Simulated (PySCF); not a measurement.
# CH₆O₂SeSi: core binding energies at several levels of theory, part 2 of 3

PySCF 2.14.0. Atoms count from 0. The steps go on from the part before.

## (6) X-ray photoelectron lines: PBE, X2C

Job settings and geometry (Å):

```
{"job": {"kind": "xps", "xc": "PBE"}, "charge": 0, "multiplicity": 1}
C     -1.503111    -1.124871    -0.655377
O     -0.988746     0.083382    -0.164685
Si     0.462570     0.760756    -0.567531
O      0.612807     2.215318     0.189765
Se     2.026656    -0.758153     0.116946
H     -0.848537    -1.981303    -0.414219
H     -1.640158    -1.098655    -1.751374
H     -2.485498    -1.301525    -0.193105
H      0.582678     1.047157    -2.018695
H      0.709270     2.188307     1.147224
H      3.112449    -0.056711    -0.585113
```

Level: delta-SCF UKS PBE, pcX-2 on the ionised atom, pcseg-1 elsewhere, spin-free X2C.

Standard output:

```text
ground state, core basis on atom 0 (C), 148 functions
  cycle   1  E = -2904.81476442  |g| = 9.66e-01
  cycle   2  E = -2904.05017335  |g| = 2.16e+00
  cycle   3  E = -2904.98814339  |g| = 1.86e-01
  cycle   4  E = -2904.99625594  |g| = 9.27e-02
  cycle   5  E = -2904.99854055  |g| = 2.90e-02
  cycle   6  E = -2904.99873411  |g| = 1.08e-02
  cycle   7  E = -2904.99875725  |g| = 3.28e-03
  cycle   8  E = -2904.99876050  |g| = 4.75e-04
  E(ground) = -2905.00230353 Eh
hole in C 1s of atom 0
  cycle   1  E = -2893.73787680  |g| = 1.51e+00
  cycle   2  E = -2890.76308767  |g| = 2.60e+00
  cycle   3  E = -2893.68306253  |g| = 1.12e+00
  cycle   4  E = -2894.18153054  |g| = 5.16e-01
  cycle   5  E = -2894.27180077  |g| = 1.57e-01
  cycle   6  E = -2894.27989635  |g| = 6.24e-02
  cycle   7  E = -2894.28219233  |g| = 2.28e-02
  cycle   8  E = -2894.28240773  |g| = 6.67e-03
  cycle   9  E = -2894.28242508  |g| = 2.06e-03
  cycle  10  E = -2894.28242914  |g| = 4.22e-04
  E(ion) = -2894.28599665 Eh   <S^2> = 0.7617   hole on atom = 1.000   binding energy = 291.606 eV
ground state, core basis on atom 1 (O), 148 functions
  cycle   1  E = -2905.02897204  |g| = 1.15e-01
  cycle   2  E = -2905.02809391  |g| = 7.98e-02
  cycle   3  E = -2905.02786294  |g| = 8.81e-02
  cycle   4  E = -2905.02921334  |g| = 5.20e-03
  cycle   5  E = -2905.02921811  |g| = 1.75e-03
  cycle   6  E = -2905.02921754  |g| = 4.39e-04
  E(ground) = -2905.03266260 Eh
hole in O 1s of atom 1
  cycle   1  E = -2884.45541223  |g| = 2.26e+00
  cycle   2  E = -2881.40549308  |g| = 3.00e+00
  cycle   3  E = -2884.65660462  |g| = 1.04e+00
  cycle   4  E = -2885.23251742  |g| = 3.47e-01
  cycle   5  E = -2885.26591245  |g| = 2.17e-01
  cycle   6  E = -2885.28036406  |g| = 9.94e-02
  cycle   7  E = -2885.28423239  |g| = 1.34e-02
  cycle   8  E = -2885.28431823  |g| = 5.75e-03
  cycle   9  E = -2885.28433932  |g| = 1.27e-03
  cycle  10  E = -2885.28434021  |g| = 3.18e-04
  E(ion) = -2885.28790504 Eh   <S^2> = 0.7565   hole on atom = 1.000   binding energy = 537.282 eV
ground state, core basis on atom 2 (Si), 159 functions
  cycle   1  E = -2905.07900128  |g| = 2.78e-01
  cycle   2  E = -2905.07684754  |g| = 1.36e-01
  cycle   3  E = -2905.07459521  |g| = 1.71e-01
  cycle   4  E = -2905.08000718  |g| = 2.60e-02
  cycle   5  E = -2905.08012763  |g| = 6.09e-03
  cycle   6  E = -2905.08013897  |g| = 1.07e-03
  cycle   7  E = -2905.08013917  |g| = 4.72e-04
  E(ground) = -2905.08356283 Eh
hole in Si 1s of atom 2
  cycle   1  E = -2836.20724736  |g| = 4.42e+00
  cycle   2  E = -2835.01725928  |g| = 2.80e+00
  cycle   3  E = -2836.03361096  |g| = 1.32e+00
  cycle   4  E = -2837.13857327  |g| = 5.17e-01
  cycle   5  E = -2837.26336622  |g| = 2.49e-01
  cycle   6  E = -2837.28240348  |g| = 1.38e-01
  cycle   7  E = -2837.28963995  |g| = 3.16e-02
  cycle   8  E = -2837.29020162  |g| = 1.02e-02
  cycle   9  E = -2837.29024342  |g| = 4.67e-03
  cycle  10  E = -2837.29024775  |g| = 1.16e-03
  cycle  11  E = -2837.29025144  |g| = 1.91e-04
  E(ion) = -2837.29362324 Eh   <S^2> = 0.7514   hole on atom = 1.000   binding energy = 1844.658 eV
hole in Si 2p of atom 2
  cycle   1  E = -2900.80147430  |g| = 1.24e+00
  cycle   2  E = -2899.89527094  |g| = 1.69e+00
  cycle   3  E = -2900.95142933  |g| = 5.09e-01
  cycle   4  E = -2901.11765696  |g| = 1.61e-01
  cycle   5  E = -2901.12814181  |g| = 1.06e-01
  cycle   6  E = -2901.13265400  |g| = 3.11e-02
  cycle   7  E = -2901.13304428  |g| = 5.59e-03
  cycle   8  E = -2901.13306355  |g| = 1.90e-03
  cycle   9  E = -2901.13306474  |g| = 5.72e-04
  cycle  10  E = -2901.13306354  |g| = 3.36e-04
  E(ion) = -2901.13649388 Eh   <S^2> = 0.7516   hole on atom = 1.002   binding energy = 107.405 eV
  2p3/2 = 107.230 eV   2p1/2 = 107.857 eV
ground state, core basis on atom 3 (O), 148 functions
  cycle   1  E = -2905.02918246  |g| = 1.15e-01
  cycle   2  E = -2905.02855569  |g| = 6.55e-02
  cycle   3  E = -2905.02812855  |g| = 8.28e-02
  cycle   4  E = -2905.02943116  |g| = 9.40e-03
  cycle   5  E = -2905.02945627  |g| = 1.47e-03
  cycle   6  E = -2905.02945982  |g| = 4.51e-04
  E(ground) = -2905.03271583 Eh
hole in O 1s of atom 3
  cycle   1  E = -2884.45342727  |g| = 2.24e+00
  cycle   2  E = -2882.06826340  |g| = 2.78e+00
  cycle   3  E = -2884.92405908  |g| = 7.43e-01
  cycle   4  E = -2885.14099875  |g| = 4.24e-01
  cycle   5  E = -2885.24867169  |g| = 1.74e-01
  cycle   6  E = -2885.26764017  |g| = 6.14e-02
  cycle   7  E = -2885.26897327  |g| = 3.19e-02
  cycle   8  E = -2885.26939763  |g| = 6.43e-03
  cycle   9  E = -2885.26941542  |g| = 1.47e-03
  cycle  10  E = -2885.26941935  |g| = 3.89e-04
  E(ion) = -2885.27275535 Eh   <S^2> = 0.7565   hole on atom = 1.000   binding energy = 537.696 eV
```

Wall time 35 s (1 thread of Arm Neoverse N1, shared host); peak memory 0.51 GiB.

Binding energies by hole, beside the orbital energy of the ground state; the difference holds orbital relaxation and, for a density functional, its self-interaction error:

```
       hole  stands for                   environment  ΔSCF (eV; 2p as the shell's mean)  −ε (eV)   ⟨S²⟩
  C1s on C0          C0     methyl carbon bonded to O                             291.61    270.5  0.762
  O1s on O1          O1        oxygen bonded to C, Si                             537.28    510.8  0.757
Si1s on Si2         Si2  silicon bonded to 2 O, Se, H                            1844.66   1784.8  0.751
Si2p on Si2         Si2  silicon bonded to 2 O, Se, H                             107.44     95.2  0.752
  O1s on O3          O3        oxygen bonded to Si, H                             537.70    510.9  0.756
```

With the spin-orbit splitting: Si2 2p3/2 107.23, 2p1/2 107.86 eV. The table gives each 2p level as the mean over the whole 2p shell (two parts 2p3/2, one part 2p1/2), which differs a little from the single hole in the log.

## (7) Core holes by ΔSCF: HF, X2C

Settings changed since step 6:

```diff
@@ -1,2 +1,2 @@
-{"job": {"kind": "xps", "xc": "PBE"}, "charge": 0, "multiplicity": 1}
+{"job": {"kind": "xps", "xc": "HF"}, "charge": 0, "multiplicity": 1}
 C     -1.503111    -1.124871    -0.655377
```

Level: delta-SCF UKS HF, pcX-2 on the ionised atom, pcseg-1 elsewhere, spin-free X2C.

Standard output:

```text
ground state, core basis on atom 0 (C), 148 functions
  cycle   1  E = -2902.21306525  |g| = 6.62e-01
  cycle   2  E = -2902.29417858  |g| = 3.67e-01
  cycle   3  E = -2902.32006065  |g| = 6.38e-02
  cycle   4  E = -2902.32127914  |g| = 1.48e-02
  cycle   5  E = -2902.32137111  |g| = 3.45e-03
  cycle   6  E = -2902.32137795  |g| = 1.17e-03
  cycle   7  E = -2902.32137874  |g| = 4.86e-04
  E(ground) = -2902.32137874 Eh
hole in C 1s of atom 0
  cycle   1  E = -2891.02578695  |g| = 1.48e+00
  cycle   2  E = -2891.38418587  |g| = 7.46e-01
  cycle   3  E = -2891.55954992  |g| = 1.19e-01
  cycle   4  E = -2891.56492614  |g| = 3.73e-02
  cycle   5  E = -2891.56571954  |g| = 1.81e-02
  cycle   6  E = -2891.56628482  |g| = 1.07e-02
  cycle   7  E = -2891.56661490  |g| = 3.67e-03
  cycle   8  E = -2891.56664747  |g| = 1.50e-03
  cycle   9  E = -2891.56665092  |g| = 7.50e-04
  cycle  10  E = -2891.56665183  |g| = 3.90e-04
  E(ion) = -2891.56665183 Eh   <S^2> = 0.7931   hole on atom = 1.000   binding energy = 292.651 eV
ground state, core basis on atom 1 (O), 148 functions
  cycle   1  E = -2902.35700252  |g| = 3.94e-02
  cycle   2  E = -2902.35715008  |g| = 9.03e-03
  cycle   3  E = -2902.35716217  |g| = 5.20e-03
  cycle   4  E = -2902.35716660  |g| = 5.78e-04
  cycle   5  E = -2902.35716675  |g| = 2.30e-04
  E(ground) = -2902.35716675 Eh
hole in O 1s of atom 1
  cycle   1  E = -2881.78075328  |g| = 2.21e+00
  cycle   2  E = -2882.30211030  |g| = 1.17e+00
  cycle   3  E = -2882.59834597  |g| = 1.06e-01
  cycle   4  E = -2882.60155120  |g| = 2.27e-02
  cycle   5  E = -2882.60187619  |g| = 1.32e-02
  cycle   6  E = -2882.60202144  |g| = 5.30e-03
  cycle   7  E = -2882.60205182  |g| = 1.60e-03
  cycle   8  E = -2882.60205458  |g| = 5.10e-04
  cycle   9  E = -2882.60205491  |g| = 1.76e-04
  E(ion) = -2882.60205491 Eh   <S^2> = 0.7684   hole on atom = 1.000   binding energy = 537.564 eV
ground state, core basis on atom 2 (Si), 159 functions
  cycle   1  E = -2902.40662431  |g| = 8.89e-02
  cycle   2  E = -2902.40720619  |g| = 3.18e-02
  cycle   3  E = -2902.40735571  |g| = 1.18e-02
  cycle   4  E = -2902.40738231  |g| = 1.20e-03
  cycle   5  E = -2902.40738289  |g| = 4.37e-04
  E(ground) = -2902.40738289 Eh
hole in Si 1s of atom 2
  cycle   1  E = -2833.40055194  |g| = 4.32e+00
  cycle   2  E = -2834.29339811  |g| = 1.05e+00
  cycle   3  E = -2834.42978601  |g| = 1.72e-01
  cycle   4  E = -2834.44163385  |g| = 5.57e-02
  cycle   5  E = -2834.44306643  |g| = 1.09e-02
  cycle   6  E = -2834.44316867  |g| = 4.71e-03
  cycle   7  E = -2834.44320605  |g| = 1.79e-03
  cycle   8  E = -2834.44321434  |g| = 8.48e-04
  cycle   9  E = -2834.44321587  |g| = 5.25e-04
  cycle  10  E = -2834.44321669  |g| = 2.47e-04
  E(ion) = -2834.44321669 Eh   <S^2> = 0.7545   hole on atom = 1.000   binding energy = 1849.399 eV
hole in Si 2p of atom 2
  cycle   1  E = -2898.12099106  |g| = 1.22e+00
  cycle   2  E = -2898.37540591  |g| = 4.68e-01
  cycle   3  E = -2898.43506804  |g| = 7.36e-02
  cycle   4  E = -2898.43767741  |g| = 2.40e-02
  cycle   5  E = -2898.43807361  |g| = 8.94e-03
  cycle   6  E = -2898.43816218  |g| = 4.37e-03
  cycle   7  E = -2898.43820295  |g| = 1.68e-03
  cycle   8  E = -2898.43820985  |g| = 7.43e-04
  cycle   9  E = -2898.43821096  |g| = 3.75e-04
  E(ion) = -2898.43821096 Eh   <S^2> = 0.7589   hole on atom = 1.002   binding energy = 108.007 eV
  2p3/2 = 107.821 eV   2p1/2 = 108.417 eV
ground state, core basis on atom 3 (O), 148 functions
  cycle   1  E = -2902.35524534  |g| = 3.65e-02
  cycle   2  E = -2902.35537090  |g| = 8.31e-03
  cycle   3  E = -2902.35538191  |g| = 4.58e-03
  cycle   4  E = -2902.35538563  |g| = 6.17e-04
  cycle   5  E = -2902.35538582  |g| = 2.24e-04
  E(ground) = -2902.35538582 Eh
hole in O 1s of atom 3
  cycle   1  E = -2881.77270746  |g| = 2.20e+00
  cycle   2  E = -2882.30669295  |g| = 1.13e+00
  cycle   3  E = -2882.57422701  |g| = 9.75e-02
  cycle   4  E = -2882.57697150  |g| = 2.04e-02
  cycle   5  E = -2882.57731565  |g| = 1.14e-02
  cycle   6  E = -2882.57742741  |g| = 5.04e-03
  cycle   7  E = -2882.57745258  |g| = 1.44e-03
  cycle   8  E = -2882.57745529  |g| = 5.22e-04
  cycle   9  E = -2882.57745571  |g| = 2.03e-04
  E(ion) = -2882.57745571 Eh   <S^2> = 0.7679   hole on atom = 1.000   binding energy = 538.185 eV
```

It took 52 s on 1 thread of Arm Neoverse N1, shared host; peak memory 0.69 GiB.

Binding energies by hole, beside the orbital energy of the ground state; the difference holds orbital relaxation and, for a density functional, its self-interaction error:

```csv
hole,stands for,environment,ΔSCF (eV; 2p as the shell's mean),−ε (eV),⟨S²⟩
C1s on C0,C0,methyl carbon bonded to O,292.65,307.4,0.793
O1s on O1,O1,"oxygen bonded to C, Si",537.56,559.9,0.768
Si1s on Si2,Si2,"silicon bonded to 2 O, Se, H",1849.40,1877.8,0.754
Si2p on Si2,Si2,"silicon bonded to 2 O, Se, H",108.02,116.6,0.759
O1s on O3,O3,"oxygen bonded to Si, H",538.18,560.1,0.768
```

With the spin-orbit splitting: Si2 2p3/2 107.82, 2p1/2 108.42 eV. The table gives each 2p level as the mean over the whole 2p shell (two parts 2p3/2, one part 2p1/2), which differs a little from the single hole in the log.

## (8) Core holes by ΔSCF: SCAN, X2C

Settings changed since step 7:

```diff
@@ -1,2 +1,2 @@
-{"job": {"kind": "xps", "xc": "HF"}, "charge": 0, "multiplicity": 1}
+{"job": {"kind": "xps", "basis": "pcX-1"}, "charge": 0, "multiplicity": 1}
 C     -1.503111    -1.124871    -0.655377
```

With the program's defaults for keys left out, this is: delta-SCF UKS SCAN, pcX-1 on the ionised atom, pcseg-1 elsewhere, spin-free X2C.

Standard output:

```text
ground state, core basis on atom 0 (C), 127 functions
  cycle   1  E = -2905.58151838  |g| = 8.80e-01
  cycle   2  E = -2905.19621807  |g| = 1.65e+00
  cycle   3  E = -2905.72895863  |g| = 1.42e-01
  cycle   4  E = -2905.73361056  |g| = 5.78e-02
  cycle   5  E = -2905.73450323  |g| = 1.68e-02
  cycle   6  E = -2905.73457009  |g| = 6.37e-03
  cycle   7  E = -2905.73458047  |g| = 2.48e-03
  cycle   8  E = -2905.73457893  |g| = 4.28e-04
  E(ground) = -2905.78478622 Eh
hole in C 1s of atom 0
  cycle   1  E = -2894.43661101  |g| = 1.49e+00
  cycle   2  E = -2891.86438536  |g| = 2.36e+00
  cycle   3  E = -2894.44852020  |g| = 1.05e+00
  cycle   4  E = -2894.90614978  |g| = 4.37e-01
  cycle   5  E = -2894.97404358  |g| = 1.40e-01
  cycle   6  E = -2894.98027498  |g| = 5.20e-02
  cycle   7  E = -2894.98181271  |g| = 1.82e-02
  cycle   8  E = -2894.98195750  |g| = 7.71e-03
  cycle   9  E = -2894.98198154  |g| = 2.91e-03
  cycle  10  E = -2894.98198821  |g| = 1.13e-03
  cycle  11  E = -2894.98198979  |g| = 4.70e-04
  E(ion) = -2895.03129546 Eh   <S^2> = 0.7709   hole on atom = 1.000   binding energy = 292.617 eV
ground state, core basis on atom 1 (O), 127 functions
  cycle   1  E = -2905.73760815  |g| = 4.13e-02
  cycle   2  E = -2905.73734746  |g| = 4.83e-02
  cycle   3  E = -2905.73794719  |g| = 7.40e-03
  cycle   4  E = -2905.73794909  |g| = 6.89e-03
  cycle   5  E = -2905.73795824  |g| = 3.08e-04
  E(ground) = -2905.78556297 Eh
hole in O 1s of atom 1
  cycle   1  E = -2885.13325630  |g| = 2.22e+00
  cycle   2  E = -2882.60839161  |g| = 2.69e+00
  cycle   3  E = -2885.41249400  |g| = 9.68e-01
  cycle   4  E = -2885.92606917  |g| = 2.51e-01
  cycle   5  E = -2885.94216488  |g| = 1.43e-01
  cycle   6  E = -2885.94955956  |g| = 5.86e-02
  cycle   7  E = -2885.95085968  |g| = 1.17e-02
  cycle   8  E = -2885.95091788  |g| = 5.14e-03
  cycle   9  E = -2885.95093714  |g| = 1.32e-03
  cycle  10  E = -2885.95093559  |g| = 3.87e-04
  E(ion) = -2886.00011188 Eh   <S^2> = 0.7615   hole on atom = 1.000   binding energy = 538.390 eV
ground state, core basis on atom 2 (Si), 139 functions
  cycle   1  E = -2905.83595987  |g| = 1.84e-01
  cycle   2  E = -2905.83597458  |g| = 4.48e-02
  cycle   3  E = -2905.83578818  |g| = 4.63e-02
  cycle   4  E = -2905.83613344  |g| = 1.43e-02
  cycle   5  E = -2905.83617076  |g| = 1.10e-03
  cycle   6  E = -2905.83616810  |g| = 2.66e-04
  E(ground) = -2905.84410099 Eh
hole in Si 1s of atom 2
  cycle   1  E = -2836.85240281  |g| = 4.35e+00
  cycle   2  E = -2836.44956754  |g| = 2.34e+00
  cycle   3  E = -2837.08554869  |g| = 1.09e+00
  cycle   4  E = -2837.83674990  |g| = 3.35e-01
  cycle   5  E = -2837.89500635  |g| = 1.31e-01
  cycle   6  E = -2837.89934423  |g| = 8.50e-02
  cycle   7  E = -2837.90224470  |g| = 1.63e-02
  cycle   8  E = -2837.90238458  |g| = 5.41e-03
  cycle   9  E = -2837.90239704  |g| = 2.51e-03
  cycle  10  E = -2837.90240111  |g| = 8.68e-04
  cycle  11  E = -2837.90240143  |g| = 2.15e-04
  E(ion) = -2837.91858522 Eh   <S^2> = 0.7523   hole on atom = 1.000   binding energy = 1848.347 eV
hole in Si 2p of atom 2
  cycle   1  E = -2901.51641946  |g| = 1.24e+00
  cycle   2  E = -2901.06556357  |g| = 1.34e+00
  cycle   3  E = -2901.70605386  |g| = 4.36e-01
  cycle   4  E = -2901.83093076  |g| = 1.02e-01
  cycle   5  E = -2901.83527232  |g| = 6.28e-02
  cycle   6  E = -2901.83682247  |g| = 2.25e-02
  cycle   7  E = -2901.83702091  |g| = 4.07e-03
  cycle   8  E = -2901.83702931  |g| = 1.51e-03
  cycle   9  E = -2901.83702935  |g| = 3.14e-04
  E(ion) = -2901.85566333 Eh   <S^2> = 0.7518   hole on atom = 1.003   binding energy = 108.531 eV
  2p3/2 = 108.357 eV   2p1/2 = 108.980 eV
ground state, core basis on atom 3 (O), 127 functions
  cycle   1  E = -2905.73685281  |g| = 3.93e-02
  cycle   2  E = -2905.73664074  |g| = 4.30e-02
  cycle   3  E = -2905.73713797  |g| = 1.13e-02
  cycle   4  E = -2905.73715618  |g| = 5.82e-03
  cycle   5  E = -2905.73716448  |g| = 8.84e-04
  cycle   6  E = -2905.73716323  |g| = 1.84e-04
  E(ground) = -2905.78462192 Eh
hole in O 1s of atom 3
  cycle   1  E = -2885.12859401  |g| = 2.21e+00
  cycle   2  E = -2883.34438312  |g| = 2.49e+00
  cycle   3  E = -2885.63739986  |g| = 7.03e-01
  cycle   4  E = -2885.85433336  |g| = 3.42e-01
  cycle   5  E = -2885.92065521  |g| = 1.40e-01
  cycle   6  E = -2885.93134560  |g| = 5.20e-02
  cycle   7  E = -2885.93229311  |g| = 2.05e-02
  cycle   8  E = -2885.93248256  |g| = 4.56e-03
  cycle   9  E = -2885.93249399  |g| = 1.32e-03
  cycle  10  E = -2885.93249479  |g| = 4.95e-04
  E(ion) = -2885.98172152 Eh   <S^2> = 0.7612   hole on atom = 1.000   binding energy = 538.864 eV
```

Wall time 42 s (1 thread of Arm Neoverse N1, shared host); peak memory 0.5 GiB.

The holes in one table. −ε is the ground-state orbital energy:

| hole | stands for | environment | ΔSCF (eV; 2p as the shell's mean) | −ε (eV) | ⟨S²⟩ |
| --- | --- | --- | --- | --- | --- |
| C1s on C0 | C0 | methyl carbon bonded to O | 292.62 | 275.1 | 0.771 |
| O1s on O1 | O1 | oxygen bonded to C, Si | 538.39 | 516.7 | 0.762 |
| Si1s on Si2 | Si2 | silicon bonded to 2 O, Se, H | 1848.35 | 1795.0 | 0.752 |
| Si2p on Si2 | Si2 | silicon bonded to 2 O, Se, H | 108.56 | 97.7 | 0.752 |
| O1s on O3 | O3 | oxygen bonded to Si, H | 538.86 | 516.7 | 0.761 |

With the spin-orbit splitting: Si2 2p3/2 108.36, 2p1/2 108.98 eV. The table gives each 2p level as the mean over the whole 2p shell (two parts 2p3/2, one part 2p1/2), which differs a little from the single hole in the log.

[end of part 2 of 3]
